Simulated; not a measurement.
# NbGaSe3: the cost of one run

Program: an electronic-structure code. Level of theory: DFT PBE, scalar-relativistic, plane waves, PAW. These are calculated values, not measurements.

1 further run of the same task is left out (set aside as unsound or not needed).

## (1) The structure to begin with

The structure is trigonal, space group R-3m (No. 166). Conventional cell: a = 6.670 Å, b = 6.670 Å, c = 8.255 Å, α = 90.00°, β = 90.00°, γ = 120.00°. Nb (site symmetry -3m) has 12 Se at 3.33 to 3.36 Å as nearest neighbours. Around Ga (site symmetry -3m) lie 6 Se at 2.37 Å. Se (site symmetry 2/m) is surrounded by 2 Ga at 2.37 Å and 4 Nb at 3.33 to 3.36 Å.

Structure file:

```
CELL_PARAMETERS angstrom
3.33494 1.92543 2.75154
-3.33494 1.92543 2.75154
0.00000 -3.85086 2.75154
ATOMIC_POSITIONS crystal
Nb 0.00000 0.00000 0.00000
Ga 0.50000 0.50000 0.50000
Se 0.00000 0.50000 0.50000
Se 0.50000 0.00000 0.50000
Se 0.50000 0.50000 0.00000
```

The cell is invented: species swapped into a database cell of FeBiO3 (R-3m, No. 166), with Ga on the Fe sites, Nb on the Bi sites and Se on the O sites. The dimensions are guesses.

## (2) The guess as it stands, on a coarse mesh

Contents of input.yaml:

```yaml
crystal:
  lattice:
    - [3.33494416, 1.92543091, 2.75153715]
    - [-3.33494416, 1.92543091, 2.75153715]
    - [0.0, -3.85086181, 2.75153715]
  atoms:
    - { symbol: Nb, position: [0.0, 0.0, 0.0] }
    - { symbol: Ga, position: [0.5, 0.5, 0.5] }
    - { symbol: Se, position: [0.0, 0.5, 0.5] }
    - { symbol: Se, position: [0.5, 0.0, 0.5] }
    - { symbol: Se, position: [0.5, 0.5, 0.0] }
basis:
  ecutwfc: 420
kpoints:
  mp_grid: { grid: [6, 6, 6] }
hamiltonian:
  xc: pbe
scf:
  occupations: { method: gaussian, width: 0.1 }
  lower_state_search: "off"
output:
  forces: true
  stress: true
  eigenvalues: true
```

Command:

```
$ dft run input.yaml --threads 1 --pin off --max-ram 2560MiB --backend cpu --events-out ev --progress --plain --runs-dir out
```

What time and memory should one allow on 1 thread of Intel Xeon 6975P-C (Granite Rapids), shared host?

About 4.4 s, with a peak of 0.46 GiB.
